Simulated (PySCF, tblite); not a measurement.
# B₄N₃H₇: geometry, infrared bands and NMR shifts

What infrared bands and NMR shifts should B₄N₃H₇ (`BN1BNBNB1`) show?

Computed with tblite 0.8.0 and PySCF 2.14.0, with density-fitted response routines of our own, on a single molecule in the gas phase. Atoms count from 0, in the outputs and in this text.

## 1. The starting structure

14 atoms, charge 0, multiplicity 1; geometry from: force field or distance geometry start.

Bonds of the start (Å): B0–N1 1.53, N1–B2 1.53, B2–N3 1.52, N3–B4 1.50, B4–N5 1.53, N5–B6 1.53, B6–N1 1.51, B0–H7 1.19, B0–H8 1.19, B2–H9 1.19, N3–H10 1.04, B4–H11 1.18, N5–H12 1.03, B6–H13 1.17.

## 2. Relaxing the molecule with GFN2-xTB

What the job is given:

```
{"job": {"kind": "relax", "xc": "GFN2-xTB", "basis": "xTB"}, "charge": 0, "multiplicity": 1}
B      2.212300    -0.080800     0.079200
N      0.917700     0.079600     0.870200
B      0.069400    -1.191400     0.826900
N     -0.812900    -1.345600    -0.398900
B     -1.479500    -0.085300    -0.851500
N     -0.590100     1.149400    -0.974800
B      0.156900     1.278100     0.356300
H      3.052700     0.751700     0.227200
H      2.192500    -0.640900    -0.968700
H     -0.150500    -1.705600     1.880100
H     -1.433000    -2.183000    -0.377600
H     -2.644300     0.006400    -0.694600
H     -1.150500     1.995600    -1.159000
H     -0.341300     1.971300     1.163100
```

Run with:

```sh
$ OMP_NUM_THREADS=1 python probes_run.py task.json out
```

This one command runs all jobs of the session in turn.

Standard output:

```text
step      E/eV     max force
  0    -472.15660    2.665
  1    -472.68334    1.877
  2    -473.18837    1.635
  3    -473.32517    1.070
  4    -473.45939    0.870
  5    -473.53493    1.122
  6    -473.78707    1.319
  7    -473.96994    1.586
  8    -474.11529    1.403
  9    -474.48564    1.368
 10    -474.61598    1.063
 11    -474.82189    1.339
 12    -474.95525    1.055
 13    -475.09947    0.962
 14    -475.25402    0.680
 15    -475.34862    0.596
 16    -475.40307    0.518
 17    -475.44635    0.495
 18    -475.47656    0.689
 19    -475.50374    0.429
 20    -475.52755    0.375
 21    -475.55259    0.295
 22    -475.56662    0.322
 23    -475.57968    0.277
 24    -475.58760    0.304
 25    -475.59803    0.318
 26    -475.61070    0.295
 27    -475.62736    0.400
 28    -475.64619    0.402
 29    -475.66830    0.469
 30    -475.69632    0.583
 31    -475.72772    0.557
 32    -475.75534    0.536
 33    -475.78004    0.462
 34    -475.80127    0.329
 35    -475.81558    0.378
 36    -475.83094    0.351
 37    -475.84505    0.424
 38    -475.85510    0.291
 39    -475.86161    0.228
 40    -475.87199    0.248
 41    -475.87976    0.281
 42    -475.88671    0.198
 43    -475.89176    0.220
 44    -475.89529    0.198
 45    -475.89831    0.149
 46    -475.90138    0.177
 47    -475.90379    0.119
 48    -475.90594    0.203
 49    -475.90773    0.120
 50    -475.91047    0.109
 51    -475.91209    0.101
 52    -475.91437    0.103
 53    -475.91597    0.101
 54    -475.91804    0.102
 55    -475.91998    0.111
 56    -475.92152    0.088
 57    -475.92266    0.072
 58    -475.92370    0.073
 59    -475.92473    0.079
 60    -475.92577    0.078
 61    -475.92671    0.083
 62    -475.92764    0.076
 63    -475.92869    0.092
 64    -475.92969    0.097
 65    -475.93034    0.070
 66    -475.93066    0.036
 67    -475.93083    0.030
 68    -475.93096    0.032
 69    -475.93109    0.022
 70    -475.93119    0.020
 71    -475.93127    0.017
 72    -475.93131    0.016
 73    -475.93135    0.015
 74    -475.93139    0.018
 75    -475.93144    0.018
 76    -475.93148    0.012
 77    -475.93150    0.010
 78    -475.93151    0.008
```

Along the way: (not every step is listed)

| step | energy from step 0 (eV) | largest force (eV/Å) |
| --- | --- | --- |
| 0 | 0.0000 | 2.6654 |
| 1 | -0.5267 | 1.8772 |
| 2 | -1.0318 | 1.6354 |
| 3 | -1.1686 | 1.0698 |
| 4 | -1.3028 | 0.8696 |
| 5 | -1.3783 | 1.1221 |
| 6 | -1.6305 | 1.3193 |
| 7 | -1.8133 | 1.5862 |
| 8 | -1.9587 | 1.4033 |
| 14 | -3.0974 | 0.6799 |
| 20 | -3.3709 | 0.3749 |
| 26 | -3.4541 | 0.2950 |
| 32 | -3.5987 | 0.5358 |
| 38 | -3.6985 | 0.2906 |
| 44 | -3.7387 | 0.1978 |
| 50 | -3.7539 | 0.1089 |
| 56 | -3.7649 | 0.0881 |
| 62 | -3.7710 | 0.0760 |
| 68 | -3.7744 | 0.0323 |
| 73 | -3.7747 | 0.0146 |
| 74 | -3.7748 | 0.0180 |
| 75 | -3.7748 | 0.0180 |
| 76 | -3.7749 | 0.0122 |
| 77 | -3.7749 | 0.0102 |
| 78 | -3.7749 | 0.0084 |

Distances of close pairs at the start and the end, largest changes first:

| bond | before (Å) | after (Å) | change (Å) |
| --- | --- | --- | --- |
| N5–B6 | 1.532 | 1.412 | -0.119 |
| B4–N5 | 1.527 | 1.417 | -0.109 |
| B0–N1 | 1.526 | 1.418 | -0.108 |
| B2–N3 | 1.518 | 1.412 | -0.106 |
| N1–B2 | 1.529 | 1.445 | -0.084 |
| N3–B4 | 1.496 | 1.417 | -0.078 |
| N1–B6 | 1.510 | 1.445 | -0.065 |
| N3–H10 | 1.042 | 1.009 | -0.034 |

The next job starts from the end point, and lists it.

## 3. Vibrational analysis with GFN2-xTB

What the job is given:

```
{"job": {"kind": "ir", "xc": "GFN2-xTB", "basis": "xTB"}, "charge": 0, "multiplicity": 1}
B      2.265826     0.024029     0.602924
N      0.896256     0.008849     0.235590
B      0.157976    -1.232115     0.189541
N     -1.206696    -1.207648    -0.173711
B     -1.904171    -0.020287    -0.509792
N     -1.154688     1.181785    -0.460201
B      0.209124     1.235255    -0.097205
H      2.850690     1.038778     0.625099
H      2.804080    -0.978032     0.882789
H      0.677571    -2.251039     0.447817
H     -1.707500    -2.082949    -0.195912
H     -3.038238    -0.030247    -0.811457
H     -1.618317     2.047020    -0.692153
H      0.767408     2.266128    -0.065495
```

Standard output:

```text
mode    cm-1     km/mol
  1     114.6      0.03
  2     223.9      0.00
  3     305.0      0.02
  4     311.7      0.02
  5     352.4      0.40
  6     419.4      4.56
  7     452.8      0.17
  8     499.0      0.58
  9     680.4      9.66
 10     715.5      0.00
 11     721.3      0.47
 12     787.7     35.38
 13     803.4      0.00
 14     825.5    326.42
 15     864.4    242.26
 16     884.6      2.39
 17     898.1      6.57
 18     959.4      2.65
 19     966.8     18.67
 20    1039.0      0.18
 21    1078.4      8.02
 22    1140.7      4.47
 23    1168.1      0.07
 24    1218.6      1.56
 25    1272.0     12.80
 26    1279.1      2.87
 27    1335.5    219.42
 28    1362.9    569.09
 29    1412.8    868.58
 30    2601.0    271.11
 31    2606.6    169.96
 32    2608.6     58.79
 33    2621.9    163.03
 34    2639.8    261.01
 35    3459.3      2.44
 36    3460.1      1.13
```

Which atoms move in the most intense modes:

| cm⁻¹ | km/mol | atoms |
| --- | --- | --- |
| 826 | 326.4 | H11 24 %, H12 19 %, H10 18 %, B4 11 % |
| 864 | 242.3 | H7 35 %, H8 35 %, B0 27 % |
| 1336 | 219.4 | N1 32 %, B0 22 % |
| 1363 | 569.1 | B4 41 %, N3 12 %, N5 12 %, N1 12 % |
| 1413 | 868.6 | N5 21 %, N3 21 %, B6 17 %, B2 17 % |
| 2601 | 271.1 | H11 83 % |
| 2607 | 170.0 | H13 68 %, H9 14 % |
| 2640 | 261.0 | H8 44 %, H7 42 %, B0 11 % |

## 4. Chemical shifts: PBE0/pcSseg-1

Settings changed since step 3:

```diff
@@ -1,2 +1,2 @@
-{"job": {"kind": "ir", "xc": "GFN2-xTB", "basis": "xTB"}, "charge": 0, "multiplicity": 1}
+{"job": {"kind": "nmr", "xc": "PBE0", "basis": "pcSseg-1"}, "charge": 0, "multiplicity": 1}
 B      2.265826     0.024029     0.602924
```

Method: GIAO PBE0/pcSseg-1 NMR shielding, non-relativistic, gas phase.

Standard output:

```text
coarse grid: 11872 points
cycle   1  E = -267.6711610607  dE =  9.064e-01  |g| = 4.915e-01  |ddm| = 3.209e+00
cycle   2  E = -267.6415576817  dE =  2.960e-02  |g| = 6.366e-01  |ddm| = 7.578e-01
cycle   3  E = -267.7276382196  dE = -8.608e-02  |g| = 5.171e-02  |ddm| = 4.392e-01
cycle   4  E = -267.7282421552  dE = -6.039e-04  |g| = 1.661e-02  |ddm| = 5.017e-02
cycle   5  E = -267.7283057423  dE = -6.359e-05  |g| = 5.758e-03  |ddm| = 1.442e-02
cycle   6  E = -267.7283118745  dE = -6.132e-06  |g| = 2.188e-03  |ddm| = 4.719e-03
final grid: 115416 points
cycle   7  E = -267.7566051847  dE = -4.102e-05  |g| = 9.515e-03  |ddm| = 2.612e-02
cycle   8  E = -267.7565884474  dE =  1.674e-05  |g| = 1.325e-02  |ddm| = 1.455e-02
cycle   9  E = -267.7566248238  dE = -3.638e-05  |g| = 5.605e-04  |ddm| = 7.834e-03
cycle  10  E = -267.7566249120  dE = -8.822e-08  |g| = 1.972e-04  |ddm| = 7.067e-04
cycle  11  E = -267.7566249203  dE = -8.238e-09  |g| = 9.322e-05  |ddm| = 2.083e-04
cycle  12  E = -267.7566249220  dE = -1.744e-09  |g| = 1.383e-05  |ddm| = 5.450e-05
cycle  13  E = -267.7566249221  dE = -4.400e-11  |g| = 2.870e-06  |ddm| = 1.232e-05
converged SCF energy = -267.7566249221

GIAO shielding tensors (ppm)
atom      isotropic    diamagn.    paramagn.     s11        s22        s33       span
  0 B       41.635     194.406    -152.771     -4.791     21.344    108.351    113.141
  1 N       62.465     326.544    -264.079    -58.646    -44.197    290.238    348.884
  2 B       66.789     197.091    -130.302     39.608     55.275    105.484     65.876
  3 N      117.088     324.550    -207.462    -32.446    149.666    234.043    266.489
  4 B       73.172     196.975    -123.803     45.780     56.711    117.027     71.247
  5 N      116.979     324.539    -207.560    -32.672    149.676    233.934    266.606
  6 B       66.795     197.111    -130.316     39.639     55.286    105.462     65.823
  7 H       25.678      30.090      -4.411     23.302     26.115     27.618      4.316
  8 H       25.679      30.088      -4.409     23.305     26.119     27.614      4.309
  9 H       26.532      31.239      -4.707     23.888     27.069     28.638      4.749
 10 H       25.485      30.373      -4.888     21.579     25.485     29.392      7.813
 11 H       26.896      29.311      -2.415     24.383     27.549     28.757      4.374
 12 H       25.487      30.380      -4.893     21.579     25.494     29.388      7.809
 13 H       26.529      31.240      -4.711     23.885     27.064     28.637      4.753
```

Wall time 15 s (1 thread of Arm Neoverse V2, shared host); peak memory 0.71 GiB.

The references, computed at this level on geometries of the same kind, shield at (ppm): ¹H TMS 31.72, ¹⁵N NH3 267.7, ¹¹B BF3·OEt2 100.1. Their shielding less the atom's gives the shift. The references are single molecules in the gas phase, so shifts against H2O, NH3 or PH3 are not on the usual liquid scales. Atoms listed in one row are averaged.

| atoms | environment | σ (ppm) | δ (ppm) |
| --- | --- | --- | --- |
| H10, H12 | hydrogen on a nitrogen bonded to 2 B, in a 6-membered ring | 25.49 | 6.23 |
| H7, H8 | hydrogen on a boron bonded to N | 25.68 | 6.04 |
| H9, H13 | hydrogen on a boron bonded to 2 N, in a 6-membered ring | 26.53 | 5.19 |
| H11 | hydrogen on a boron bonded to 2 N, in a 6-membered ring | 26.90 | 4.82 |
| B0 | boron bonded to N, 2 H | 41.6 | 58.4 |
| B2, B6 | boron bonded to 2 N, H, in a 6-membered ring | 66.8 | 33.3 |
| B4 | boron bonded to 2 N, H, in a 6-membered ring | 73.2 | 26.9 |
| N1 | nitrogen bonded to 3 B, in a 6-membered ring | 62.5 | 205.3 |
| N3, N5 | nitrogen bonded to 2 B, H, in a 6-membered ring | 117.0 | 150.7 |

The run also stored atomic charges by several schemes (e):

| atoms | Mulliken | IAO | Hirshfeld | ESP fit |
| --- | --- | --- | --- | --- |
| B0 | 0.19 | 0.07 | 0.15 | 0.15 |
| N1 | -0.64 | -0.37 | -0.21 | -0.02 |
| B2, B6 | 0.33 | 0.21 | 0.18 | 0.24 |
| N3, N5 | -0.52 | -0.45 | -0.22 | -0.54 |
| B4 | 0.32 | 0.20 | 0.17 | 0.37 |

Mayer bond orders: B0–N1 1.17, N1–B2 1.04, B2–N3 1.20, N3–B4 1.15, B4–N5 1.15, N5–B6 1.20, B6–N1 1.04.

Ring of atoms N1, B2, N3, B4, N5, B6: NICS(0) -1.2, NICS(1) -2.8, NICS(1)zz -4.0 ppm.

## 5. Outcome

| quantity | value |
| --- | --- |
| strongest single infrared mode (GFN2-xTB) | 1413 cm⁻¹, 869 km/mol |
| zero-point energy (GFN2-xTB) | 63.0 kcal/mol |
| ¹H shifts against TMS (PBE0/pcSseg-1) | 6.23, 6.04, 5.19, 4.82 ppm |
| ¹¹B shifts against BF3·OEt2 (PBE0/pcSseg-1) | 58.4, 33.3, 26.9 ppm |
| ¹⁵N shifts against NH3 (PBE0/pcSseg-1) | 205.3, 150.7 ppm |

Relaxing lowered the energy by 3.775 eV in 78 steps; the bonded pair that moved most is N5–B6, from 1.532 to 1.412 Å. All 36 modes are real, so the xTB geometry is a minimum. The strongest single mode, at 1413 cm⁻¹, has its largest shares on N5, N3, B6 and B2 (the list is cut at 4 atoms). GFN2-xTB is a fitted tight-binding method: band positions and strengths are rough. Its intensities can rank the bands wrongly. At PBE0/pcSseg-1: The widest tensor belongs to N1: span 349 ppm, with a paramagnetic part of -264 ppm.
